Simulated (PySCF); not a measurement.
# C2H3BO2: core binding energies at several levels of theory, part 2 of 3

PySCF 2.14.0. Atoms count from 0.

## Step 6: Core-electron binding energies: PBE, X2C

The job: settings as JSON, then the geometry in Å.

```
{"job": {"kind": "xps", "xc": "PBE"}, "charge": 0, "multiplicity": 1}
C      2.284093     0.281482    -0.043173
C      1.078243     0.132581    -0.021032
B     -0.451040    -0.058859     0.004148
O     -0.980667    -0.782972     1.028277
O     -1.170719     0.507884    -1.002927
H      3.350814     0.415425    -0.064897
H     -1.936324    -0.886454     1.002978
H     -2.121391     0.371369    -0.954027
```

Method: delta-SCF UKS PBE, pcX-2 on the ionised atom, pcseg-1 elsewhere, spin-free X2C.

What it wrote:

```text
ground state, core basis on atom 0 (C), 116 functions
  cycle   1  E = -252.99355045  |g| = 9.53e-01
  cycle   2  E = -252.58968560  |g| = 1.70e+00
  cycle   3  E = -253.15058710  |g| = 2.94e-01
  cycle   4  E = -253.16858738  |g| = 1.52e-01
  cycle   5  E = -253.17393108  |g| = 4.30e-02
  cycle   6  E = -253.17441617  |g| = 6.45e-03
  cycle   7  E = -253.17442731  |g| = 1.81e-03
  cycle   8  E = -253.17442796  |g| = 2.58e-04
  E(ground) = -253.17438528 Eh
hole in C 1s of atom 0
  cycle   1  E = -241.96696747  |g| = 1.52e+00
  cycle   2  E = -237.35176342  |g| = 2.97e+00
  cycle   3  E = -241.94868321  |g| = 1.15e+00
  cycle   4  E = -242.24276714  |g| = 7.77e-01
  cycle   5  E = -242.42376206  |g| = 4.68e-01
  cycle   6  E = -242.52089614  |g| = 9.16e-02
  cycle   7  E = -242.52541449  |g| = 2.50e-02
  cycle   8  E = -242.52571000  |g| = 9.42e-03
  cycle   9  E = -242.52576222  |g| = 2.84e-03
  cycle  10  E = -242.52576763  |g| = 2.90e-03
  cycle  11  E = -242.52577130  |g| = 9.82e-04
  cycle  12  E = -242.52577308  |g| = 1.11e-04
  E(ion) = -242.52569684 Eh   <S^2> = 0.7838   hole on atom = 1.000   binding energy = 289.766 eV
ground state, core basis on atom 1 (C), 116 functions
  cycle   1  E = -253.17456827  |g| = 7.57e-02
  cycle   2  E = -253.17279269  |g| = 8.66e-02
  cycle   3  E = -253.17267145  |g| = 8.87e-02
  cycle   4  E = -253.17473657  |g| = 5.75e-03
  cycle   5  E = -253.17474534  |g| = 5.94e-04
  cycle   6  E = -253.17474586  |g| = 3.95e-04
  E(ground) = -253.17470797 Eh
hole in C 1s of atom 1
  cycle   1  E = -241.98216418  |g| = 1.52e+00
  cycle   2  E = -240.70862065  |g| = 2.14e+00
  cycle   3  E = -242.02867399  |g| = 1.05e+00
  cycle   4  E = -242.47306512  |g| = 3.25e-01
  cycle   5  E = -242.52646838  |g| = 1.21e-01
  cycle   6  E = -242.53249857  |g| = 4.66e-02
  cycle   7  E = -242.53333845  |g| = 1.16e-02
  cycle   8  E = -242.53341385  |g| = 2.67e-03
  cycle   9  E = -242.53342522  |g| = 1.61e-03
  cycle  10  E = -242.53342774  |g| = 1.64e-03
  cycle  11  E = -242.53342968  |g| = 6.04e-04
  cycle  12  E = -242.53342981  |g| = 1.43e-04
  E(ion) = -242.53336164 Eh   <S^2> = 0.7845   hole on atom = 1.000   binding energy = 289.566 eV
ground state, core basis on atom 2 (B), 116 functions
  cycle   1  E = -253.17082959  |g| = 5.96e-02
  cycle   2  E = -253.17068388  |g| = 3.42e-02
  cycle   3  E = -253.17041580  |g| = 4.65e-02
  cycle   4  E = -253.17084417  |g| = 2.02e-02
  cycle   5  E = -253.17095120  |g| = 3.17e-03
  cycle   6  E = -253.17095325  |g| = 3.55e-04
  E(ground) = -253.17109201 Eh
hole in B 1s of atom 2
  cycle   1  E = -245.53505544  |g| = 1.19e+00
  cycle   2  E = -243.76175998  |g| = 2.05e+00
  cycle   3  E = -245.64547517  |g| = 6.87e-01
  cycle   4  E = -245.77189308  |g| = 5.41e-01
  cycle   5  E = -245.90341132  |g| = 2.24e-01
  cycle   6  E = -245.92744616  |g| = 8.29e-02
  cycle   7  E = -245.93035502  |g| = 2.49e-02
  cycle   8  E = -245.93059913  |g| = 2.16e-03
  cycle   9  E = -245.93060122  |g| = 1.47e-03
  cycle  10  E = -245.93060277  |g| = 5.53e-04
  cycle  11  E = -245.93060264  |g| = 2.94e-04
  E(ion) = -245.93072234 Eh   <S^2> = 0.7653   hole on atom = 1.000   binding energy = 197.020 eV
ground state, core basis on atom 3 (O), 116 functions
  cycle   1  E = -253.19935767  |g| = 1.14e-01
  cycle   2  E = -253.19866342  |g| = 6.65e-02
  cycle   3  E = -253.19741213  |g| = 1.01e-01
  cycle   4  E = -253.19936457  |g| = 2.45e-02
  cycle   5  E = -253.19951254  |g| = 2.56e-03
  cycle   6  E = -253.19951581  |g| = 6.34e-04
  cycle   7  E = -253.19951492  |g| = 2.27e-04
  E(ground) = -253.19954347 Eh
hole in O 1s of atom 3
  cycle   1  E = -232.61008680  |g| = 2.24e+00
  cycle   2  E = -229.73291973  |g| = 2.85e+00
  cycle   3  E = -232.92278083  |g| = 9.26e-01
  cycle   4  E = -233.21039223  |g| = 6.10e-01
  cycle   5  E = -233.23460322  |g| = 5.61e-01
  cycle   6  E = -233.40536803  |g| = 1.25e-01
  cycle   7  E = -233.41036717  |g| = 6.58e-02
  cycle   8  E = -233.41217050  |g| = 1.30e-02
  cycle   9  E = -233.41225000  |g| = 3.51e-03
  cycle  10  E = -233.41225750  |g| = 6.12e-04
  cycle  11  E = -233.41225793  |g| = 9.10e-05
  E(ion) = -233.41226146 Eh   <S^2> = 0.7561   hole on atom = 1.000   binding energy = 538.439 eV
```

It took 8.9 s on 1 thread of Arm Neoverse V1, shared host; peak memory 0.43 GiB.

The holes in one table. −ε is the ground-state orbital energy:

```csv
hole,stands for,environment,ΔSCF (eV),−ε (eV),⟨S²⟩
C1s on C0,C0,terminal alkyne carbon,289.77,269.1,0.784
C1s on C1,C1,alkyne carbon,289.57,268.7,0.785
B1s on B2,B2,"boron bonded to C, 2 O",197.02,178.4,0.765
O1s on O3,"O3, O4","oxygen bonded to B, H",538.44,511.3,0.756
```

Each hole run stands for the others of its class of like atoms.

## Step 7: Core holes by ΔSCF: HF, X2C

Same as in step 6 but for these lines:

```diff
@@ -1,2 +1,2 @@
-{"job": {"kind": "xps", "xc": "PBE"}, "charge": 0, "multiplicity": 1}
+{"job": {"kind": "xps", "xc": "HF"}, "charge": 0, "multiplicity": 1}
 C      2.284093     0.281482    -0.043173
```

With the program's defaults for keys left out, this is: delta-SCF UKS HF, pcX-2 on the ionised atom, pcseg-1 elsewhere, spin-free X2C.

What it wrote:

```text
ground state, core basis on atom 0 (C), 116 functions
  cycle   1  E = -251.94677836  |g| = 6.32e-01
  cycle   2  E = -252.02630412  |g| = 3.03e-01
  cycle   3  E = -252.04321833  |g| = 6.45e-02
  cycle   4  E = -252.04443305  |g| = 1.22e-02
  cycle   5  E = -252.04448412  |g| = 4.84e-03
  cycle   6  E = -252.04449220  |g| = 1.93e-03
  cycle   7  E = -252.04449482  |g| = 7.98e-04
  cycle   8  E = -252.04449594  |g| = 4.06e-04
  E(ground) = -252.04449594 Eh
hole in C 1s of atom 0
  cycle   1  E = -240.80378301  |g| = 1.48e+00
  cycle   2  E = -241.03967667  |g| = 9.59e-01
  cycle   3  E = -241.34218255  |g| = 2.12e-01
  cycle   4  E = -241.36187588  |g| = 5.14e-02
  cycle   5  E = -241.36416828  |g| = 2.84e-02
  cycle   6  E = -241.36650769  |g| = 2.65e-02
  cycle   7  E = -241.36950537  |g| = 2.46e-02
  cycle   8  E = -241.37669968  |g| = 1.79e-02
  cycle   9  E = -241.37785425  |g| = 3.35e-03
  cycle  10  E = -241.37786784  |g| = 2.25e-03
  cycle  11  E = -241.37786625  |g| = 2.01e-03
  cycle  12  E = -241.37788496  |g| = 3.82e-04
  E(ion) = -241.37788496 Eh   <S^2> = 1.2565   hole on atom = 1.000   binding energy = 290.253 eV
ground state, core basis on atom 1 (C), 116 functions
  cycle   1  E = -252.04523938  |g| = 2.62e-02
  cycle   2  E = -252.04530077  |g| = 7.42e-03
  cycle   3  E = -252.04531002  |g| = 5.18e-03
  cycle   4  E = -252.04531617  |g| = 4.00e-04
  E(ground) = -252.04531617 Eh
hole in C 1s of atom 1
  cycle   1  E = -240.82744270  |g| = 1.49e+00
  cycle   2  E = -241.05702474  |g| = 9.51e-01
  cycle   3  E = -241.35688333  |g| = 2.22e-01
  cycle   4  E = -241.37779778  |g| = 4.85e-02
  cycle   5  E = -241.37990123  |g| = 2.71e-02
  cycle   6  E = -241.38216864  |g| = 2.53e-02
  cycle   7  E = -241.38583116  |g| = 2.30e-02
  cycle   8  E = -241.39266660  |g| = 1.68e-02
  cycle   9  E = -241.39299234  |g| = 3.21e-03
  cycle  10  E = -241.39297882  |g| = 2.71e-03
  cycle  11  E = -241.39299032  |g| = 2.15e-03
  cycle  12  E = -241.39300298  |g| = 1.01e-03
  cycle  13  E = -241.39300696  |g| = 3.71e-04
  E(ion) = -241.39300696 Eh   <S^2> = 1.2426   hole on atom = 1.000   binding energy = 289.864 eV
ground state, core basis on atom 2 (B), 116 functions
  cycle   1  E = -252.04166009  |g| = 3.27e-02
  cycle   2  E = -252.04183595  |g| = 7.03e-03
  cycle   3  E = -252.04184660  |g| = 3.04e-03
  cycle   4  E = -252.04184866  |g| = 7.59e-04
  cycle   5  E = -252.04184884  |g| = 2.92e-04
  E(ground) = -252.04184884 Eh
hole in B 1s of atom 2
  cycle   1  E = -244.36906064  |g| = 1.16e+00
  cycle   2  E = -244.60954198  |g| = 5.50e-01
  cycle   3  E = -244.72377354  |g| = 1.86e-01
  cycle   4  E = -244.73883072  |g| = 4.30e-02
  cycle   5  E = -244.73987232  |g| = 1.45e-02
  cycle   6  E = -244.74013746  |g| = 8.19e-03
  cycle   7  E = -244.74025344  |g| = 4.36e-03
  cycle   8  E = -244.74029854  |g| = 2.33e-03
  cycle   9  E = -244.74031403  |g| = 1.47e-03
  cycle  10  E = -244.74032311  |g| = 1.12e-03
  cycle  11  E = -244.74033050  |g| = 1.00e-03
  cycle  12  E = -244.74033877  |g| = 9.33e-04
  cycle  13  E = -244.74035397  |g| = 8.45e-04
  cycle  14  E = -244.74036821  |g| = 7.87e-04
  cycle  15  E = -244.74037713  |g| = 7.52e-04
  cycle  16  E = -244.74039114  |g| = 6.93e-04
  cycle  17  E = -244.74041288  |g| = 5.64e-04
  cycle  18  E = -244.74044160  |g| = 4.99e-04
  cycle  19  E = -244.74044176  |g| = 2.68e-04
  E(ion) = -244.74044176 Eh   <S^2> = 0.7998   hole on atom = 1.000   binding energy = 198.681 eV
ground state, core basis on atom 3 (O), 116 functions
  cycle   1  E = -252.07174783  |g| = 3.39e-02
  cycle   2  E = -252.07182585  |g| = 7.45e-03
  cycle   3  E = -252.07183264  |g| = 4.40e-03
  cycle   4  E = -252.07183607  |g| = 3.96e-04
  E(ground) = -252.07183607 Eh
hole in O 1s of atom 3
  cycle   1  E = -231.47189295  |g| = 2.20e+00
  cycle   2  E = -232.00340240  |g| = 1.11e+00
  cycle   3  E = -232.26005161  |g| = 1.03e-01
  cycle   4  E = -232.26303943  |g| = 3.15e-02
  cycle   5  E = -232.26349905  |g| = 1.49e-02
  cycle   6  E = -232.26370216  |g| = 5.77e-03
  cycle   7  E = -232.26373810  |g| = 2.62e-03
  cycle   8  E = -232.26374377  |g| = 9.24e-04
  cycle   9  E = -232.26374508  |g| = 3.66e-04
  E(ion) = -232.26374508 Eh   <S^2> = 0.7672   hole on atom = 1.000   binding energy = 539.006 eV
```

It took 8.4 s on 1 thread of Arm Neoverse V1, shared host; peak memory 0.43 GiB.

The holes in one table. −ε is the ground-state orbital energy:

```csv
hole,stands for,environment,ΔSCF (eV),−ε (eV),⟨S²⟩
C1s on C0,C0,terminal alkyne carbon,290.25 (doubtful),305.9,1.256
C1s on C1,C1,alkyne carbon,289.86 (doubtful),305.3,1.243
B1s on B2,B2,"boron bonded to C, 2 O",198.68,208.8,0.800
O1s on O3,"O3, O4","oxygen bonded to B, H",539.01,560.5,0.767
```

Each hole run stands for the others of its class of like atoms.

Doubtful: the ion did not converge, its hole moved, or its ⟨S²⟩ is well above 0.75.

## Step 8: Core holes by ΔSCF: SCAN, X2C

Same as in step 7 but for these lines:

```diff
@@ -1,2 +1,2 @@
-{"job": {"kind": "xps", "xc": "HF"}, "charge": 0, "multiplicity": 1}
+{"job": {"kind": "xps", "basis": "pcX-1"}, "charge": 0, "multiplicity": 1}
 C      2.284093     0.281482    -0.043173
```

With the program's defaults for keys left out, this is: delta-SCF UKS SCAN, pcX-1 on the ionised atom, pcseg-1 elsewhere, spin-free X2C.

What it wrote:

```text
ground state, core basis on atom 0 (C), 95 functions
  cycle   1  E = -253.18164862  |g| = 8.81e-01
  cycle   2  E = -252.94979138  |g| = 1.38e+00
  cycle   3  E = -253.31554424  |g| = 2.66e-01
  cycle   4  E = -253.33277282  |g| = 1.04e-01
  cycle   5  E = -253.33533116  |g| = 2.49e-02
  cycle   6  E = -253.33549387  |g| = 4.22e-03
  cycle   7  E = -253.33549643  |g| = 1.48e-03
  cycle   8  E = -253.33549642  |g| = 3.00e-04
  E(ground) = -253.34635046 Eh
hole in C 1s of atom 0
  cycle   1  E = -242.09388710  |g| = 1.50e+00
  cycle   2  E = -241.17050258  |g| = 1.87e+00
  cycle   3  E = -242.32704559  |g| = 8.35e-01
  cycle   4  E = -242.59528309  |g| = 3.28e-01
  cycle   5  E = -242.64842107  |g| = 1.12e-01
  cycle   6  E = -242.65384211  |g| = 4.64e-02
  cycle   7  E = -242.65493234  |g| = 1.17e-02
  cycle   8  E = -242.65534371  |g| = 8.11e-03
  cycle   9  E = -242.65554076  |g| = 9.05e-03
  cycle  10  E = -242.65560815  |g| = 4.88e-03
  cycle  11  E = -242.65562725  |g| = 1.41e-03
  cycle  12  E = -242.65562996  |g| = 4.71e-04
  E(ion) = -242.66521554 Eh   <S^2> = 0.8566   hole on atom = 1.000   binding energy = 290.648 eV
ground state, core basis on atom 1 (C), 95 functions
  cycle   1  E = -253.33386995  |g| = 6.63e-02
  cycle   2  E = -253.32559277  |g| = 1.87e-01
  cycle   3  E = -253.33490231  |g| = 9.27e-03
  cycle   4  E = -253.33492464  |g| = 3.23e-03
  cycle   5  E = -253.33492599  |g| = 8.39e-04
  cycle   6  E = -253.33492608  |g| = 2.97e-04
  E(ground) = -253.34600375 Eh
hole in C 1s of atom 1
  cycle   1  E = -242.10963052  |g| = 1.50e+00
  cycle   2  E = -241.19347179  |g| = 1.89e+00
  cycle   3  E = -242.22726346  |g| = 9.66e-01
  cycle   4  E = -242.62797140  |g| = 2.47e-01
  cycle   5  E = -242.66077714  |g| = 8.00e-02
  cycle   6  E = -242.66360424  |g| = 3.69e-02
  cycle   7  E = -242.66440832  |g| = 1.19e-02
  cycle   8  E = -242.66477122  |g| = 8.05e-03
  cycle   9  E = -242.66500528  |g| = 5.07e-03
  cycle  10  E = -242.66505676  |g| = 2.79e-03
  cycle  11  E = -242.66506270  |g| = 2.43e-03
  cycle  12  E = -242.66506636  |g| = 4.32e-04
  E(ion) = -242.67438156 Eh   <S^2> = 0.8591   hole on atom = 1.000   binding energy = 290.390 eV
ground state, core basis on atom 2 (B), 95 functions
  cycle   1  E = -253.33205099  |g| = 4.07e-02
  cycle   2  E = -253.32977502  |g| = 9.81e-02
  cycle   3  E = -253.33232906  |g| = 1.38e-02
  cycle   4  E = -253.33237472  |g| = 6.25e-03
  cycle   5  E = -253.33238387  |g| = 1.09e-03
  cycle   6  E = -253.33238377  |g| = 2.65e-04
  E(ground) = -253.34368995 Eh
hole in B 1s of atom 2
  cycle   1  E = -245.67170460  |g| = 1.17e+00
  cycle   2  E = -244.34547840  |g| = 1.80e+00
  cycle   3  E = -245.80326718  |g| = 6.36e-01
  cycle   4  E = -245.94867569  |g| = 4.38e-01
  cycle   5  E = -246.03785725  |g| = 1.62e-01
  cycle   6  E = -246.05131695  |g| = 5.23e-02
  cycle   7  E = -246.05248247  |g| = 2.02e-02
  cycle   8  E = -246.05265416  |g| = 5.04e-03
  cycle   9  E = -246.05268120  |g| = 2.15e-03
  cycle  10  E = -246.05268980  |g| = 1.65e-03
  cycle  11  E = -246.05269511  |g| = 1.65e-03
  cycle  12  E = -246.05269742  |g| = 6.33e-04
  cycle  13  E = -246.05269855  |g| = 3.32e-04
  E(ion) = -246.06461936 Eh   <S^2> = 0.7787   hole on atom = 1.000   binding energy = 198.074 eV
ground state, core basis on atom 3 (O), 95 functions
  cycle   1  E = -253.33422233  |g| = 2.70e-02
  cycle   2  E = -253.33407434  |g| = 3.01e-02
  cycle   3  E = -253.33417082  |g| = 2.00e-02
  cycle   4  E = -253.33425996  |g| = 8.75e-03
  cycle   5  E = -253.33427699  |g| = 1.30e-03
  cycle   6  E = -253.33427700  |g| = 2.94e-04
  E(ground) = -253.34175184 Eh
hole in O 1s of atom 3
  cycle   1  E = -232.71418542  |g| = 2.21e+00
  cycle   2  E = -230.37272572  |g| = 2.56e+00
  cycle   3  E = -233.08730930  |g| = 8.60e-01
  cycle   4  E = -233.36645231  |g| = 5.04e-01
  cycle   5  E = -233.38243371  |g| = 4.56e-01
  cycle   6  E = -233.50065906  |g| = 8.34e-02
  cycle   7  E = -233.50310389  |g| = 4.30e-02
  cycle   8  E = -233.50382940  |g| = 9.41e-03
  cycle   9  E = -233.50387388  |g| = 2.68e-03
  cycle  10  E = -233.50387798  |g| = 7.41e-04
  cycle  11  E = -233.50387796  |g| = 2.23e-04
  E(ion) = -233.51335836 Eh   <S^2> = 0.7606   hole on atom = 1.000   binding energy = 539.558 eV
```

It took 11 s on 1 thread of Arm Neoverse V1, shared host; peak memory 0.43 GiB.

Binding energies by hole, beside the orbital energy of the ground state; the difference holds orbital relaxation and, for a density functional, its self-interaction error:

```csv
hole,stands for,environment,ΔSCF (eV),−ε (eV),⟨S²⟩
C1s on C0,C0,terminal alkyne carbon,290.65 (doubtful),273.5,0.857
C1s on C1,C1,alkyne carbon,290.39 (doubtful),273.1,0.859
B1s on B2,B2,"boron bonded to C, 2 O",198.07,181.5,0.779
O1s on O3,"O3, O4","oxygen bonded to B, H",539.56,517.1,0.761
```

Each hole run stands for the others of its class of like atoms.

Doubtful: the ion did not converge, its hole moved, or its ⟨S²⟩ is well above 0.75.

(Part 2 of 3 ends here.)
